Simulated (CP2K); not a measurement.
# GFN0-xTB run of BCOF3 (SMILES [O+]#[C-]->B(F)(F)F)

Aim: the vertical singlet–triplet gap of BCOF3 at GFN0-xTB, from 2 runs. 

The results are computed with CP2K 2026.2.

### Step 1. The structure to begin with

BCOF3 has 6 atoms, charge 0, and is taken as a singlet. As SMILES, `[O+]#[C-]->B(F)(F)F`. The coordinates come from a GFN2-xTB relaxation.

Bond lengths: C2–O3 1.117 Å, B1–F4 1.330 Å, B1–F5 1.317 Å, B1–F6 1.337 Å. Angles: F4–B1–F5 118.1°, F4–B1–F6 116.2°, F5–B1–F6 117.6°.

### Step 2. Energy and gradient at GFN0-xTB

The input, qs.inp:

```
&GLOBAL
 PROJECT_NAME qs
 RUN_TYPE ENERGY_FORCE
 PRINT_LEVEL MEDIUM
&END
&FORCE_EVAL
 METHOD Quickstep
 &DFT
  CHARGE 0
  MULTIPLICITY 1
  &QS
   METHOD XTB
   EPS_DEFAULT 1.0E-10
   &XTB
    GFN_TYPE 0
    CHECK_ATOMIC_CHARGES F
   &END
  &END
  &POISSON
   PERIODIC NONE
   POISSON_SOLVER ANALYTIC
  &END
  &SCF
   SCF_GUESS ATOMIC
   EPS_SCF 1.0E-07
   MAX_SCF 150
   ADDED_MOS 2
   &DIAGONALIZATION
    ALGORITHM STANDARD
   &END
   &MIXING
    METHOD DIRECT_P_MIXING
    ALPHA 0.4
   &END
  &END
  &PRINT
   &MOMENTS
    PERIODIC F
    REFERENCE COM
    MAX_MOMENT 1
   &END
   &MO ON
    ENERGIES T
    OCCUPATION_NUMBERS T
    NDIGITS 6
    &EACH
     QS_SCF 0
    &END
    ADD_LAST NUMERIC
   &END
   &HIRSHFELD OFF
   &END
  &END
 &END
 &SUBSYS
  &CELL
   ABC [angstrom] 12 12.2 13.4
   PERIODIC NONE
  &END
  &COORD
   B      5.672370     6.165360     5.563000
   C      5.661110     6.351600     7.483660
   O      5.828870     5.702020     8.377080
   F      6.990800     6.078360     5.411590
   F      5.051690     7.193460     5.022920
   F      5.009200     5.006540     5.631610
  &END
 &END
 &PRINT
  &FORCES ON
  &END
 &END
&END
```

Launch:

```console
$ OMP_NUM_THREADS=1 cp2k.psmp -i qs.inp -o qs.out
```

Log:

```text
CP2K| version string:                                       CP2K version 2026.2
[...]
 GLOBAL| Method name                                                        CP2K
[...]
 GLOBAL| Run type                                                   ENERGY_FORCE
[...]
                             - Atoms:                                          6
[...]
                             - Spherical basis functions:                     24
[...]
 Number of electrons:                                                         34
[...]
 TB_DIPOLE| Moment [Debye]          0.20462254      -0.45224737       5.20502234
 TB_DIPOLE| Derivative [a.u.]       0.00000000       0.00000000       0.00000000
[...]
 ENERGY| Total FORCE_EVAL ( QS ) energy [hartree]            -18.406167781285113
 FORCES| Atomic forces [hartree/bohr]
 FORCES|   Atom     x               y               z               |f|
 FORCES|      1  3.74164469E-04 -3.22238288E-03  1.46084904E-02   1.49643491E-02
 FORCES|      2  4.95689554E-03 -1.66334127E-02  3.23763934E-02   3.67351614E-02
 FORCES|      3 -4.59634309E-03  1.87755112E-02 -1.67211883E-02   2.55586449E-02
 FORCES|      4  3.38482645E-02 -1.92944181E-03 -8.10329264E-03   3.48581569E-02
 FORCES|      5 -1.84212390E-02  3.08743635E-02 -1.71784526E-02   3.98455468E-02
 FORCES|      6 -1.61617424E-02 -2.78646374E-02 -4.98195033E-03   3.25953948E-02
 FORCES| Sum    -1.87350135E-16  1.21430643E-16  6.85215773E-17
 FORCES| Total atomic force                                       2.33539463E-16
[...]
```

Wall time 0.4 s (1 thread of Arm Neoverse N1, shared host); peak memory 0.14 GiB.

### Step 3. The triplet, same level

The input, calc.inp:

```
&GLOBAL
 PROJECT_NAME calc
 RUN_TYPE ENERGY_FORCE
 PRINT_LEVEL MEDIUM
&END

&FORCE_EVAL
 METHOD QUICKSTEP
 &DFT
  CHARGE 0
  MULTIPLICITY 3
  UKS T
  &QS
   METHOD XTB
   EPS_DEFAULT 1.0E-10
   &XTB
    GFN_TYPE 0
    CHECK_ATOMIC_CHARGES F
   &END
  &END
  &POISSON
   PERIODIC NONE
   POISSON_SOLVER ANALYTIC
  &END
  &SCF
   SCF_GUESS ATOMIC
   EPS_SCF 1.0E-07
   MAX_SCF 150
   ADDED_MOS 2
   &DIAGONALIZATION
    ALGORITHM STANDARD
   &END
   &MIXING
    METHOD DIRECT_P_MIXING
    ALPHA 0.4
   &END
  &END
  &PRINT
   &MOMENTS
    PERIODIC F
    REFERENCE COM
    MAX_MOMENT 1
   &END
   &MO ON
    ENERGIES T
    OCCUPATION_NUMBERS T
    NDIGITS 6
    &EACH
     QS_SCF 0
    &END
    ADD_LAST NUMERIC
   &END
   &HIRSHFELD OFF
   &END
  &END
 &END
 &SUBSYS
  &CELL
   ABC [angstrom] 12 12.2 13.4
   PERIODIC NONE
  &END
  &COORD
   B      5.672370     6.165360     5.563000
   C      5.661110     6.351600     7.483660
   O      5.828870     5.702020     8.377080
   F      6.990800     6.078360     5.411590
   F      5.051690     7.193460     5.022920
   F      5.009200     5.006540     5.631610
  &END
 &END
 &PRINT
  &FORCES ON
  &END
 &END
&END
```

Launch:

```console
$ OMP_NUM_THREADS=1 cp2k.psmp -i calc.inp -o calc.out
```

Log:

```text
CP2K| version string:                                       CP2K version 2026.2
[...]
 GLOBAL| Method name                                                        CP2K
[...]
 GLOBAL| Run type                                                   ENERGY_FORCE
[...]
                             - Atoms:                                          6
[...]
                             - Spherical basis functions:                     24
[...]
 Number of electrons:                                                         18
[...]
 TB_DIPOLE| Moment [Debye]          0.17091598      -0.31553106       2.84382884
 TB_DIPOLE| Derivative [a.u.]       0.00000000       0.00000000       0.00000000
[...]
 ENERGY| Total FORCE_EVAL ( QS ) energy [hartree]            -18.250266943910677
 FORCES| Atomic forces [hartree/bohr]
 FORCES|   Atom     x               y               z               |f|
 FORCES|      1  4.54742930E-03 -1.50172587E-02  2.65574540E-02   3.08463212E-02
 FORCES|      2 -1.99215497E-02  8.37043395E-02 -5.66854698E-02   1.03036533E-01
 FORCES|      3  1.70662182E-02 -6.49142279E-02  6.74079295E-02   9.51259257E-02
 FORCES|      4  3.85443791E-02 -1.49144826E-03 -1.13553783E-02   4.02099265E-02
 FORCES|      5 -1.91235441E-02  3.26938005E-02 -1.41647826E-02   4.04380464E-02
 FORCES|      6 -2.11129327E-02 -3.49752051E-02 -1.17597529E-02   4.25125003E-02
 FORCES| Sum     4.85722573E-17 -2.22044605E-16 -2.48065457E-16
 FORCES| Total atomic force                                       3.36451396E-16
[...]
```

Wall time 0.38 s (1 thread of Arm Neoverse N1, shared host); peak memory 0.14 GiB.

### Step 4. Results

Level: GFN0-xTB.

```
                                          quantity         value
                             singlet: total energy  -18.40617 Eh
singlet: dipole moment (from atomic charges alone)        5.23 D
                              singlet: HOMO energy     -11.42 eV
                              singlet: LUMO energy      -7.18 eV
                            singlet: HOMO–LUMO gap       4.24 eV
                        singlet: dispersion energy  -3.18 kJ/mol
                 singlet: largest force on an atom    2.049 eV/Å
                             triplet: total energy  -18.25027 Eh
triplet: dipole moment (from atomic charges alone)        2.87 D
       triplet: HOMO energy (highest over α and β)      -7.18 eV
                        triplet: dispersion energy  -3.18 kJ/mol
                 triplet: largest force on an atom    5.298 eV/Å
  vertical energy of the triplet above the singlet      4.242 eV
```

In words: The method runs without spin polarisation, so open shells lack the exchange term that lowers high spin: such gaps come out too high and can have the wrong sign. The largest force (singlet) is 2.05 eV/Å: the shape isn't a stationary point for this species at this level. At this shape the triplet lies 4.24 eV (98 kcal/mol) above the singlet. Mulliken charges (triplet) run from -0.34 on F6 to +0.90 on B1.
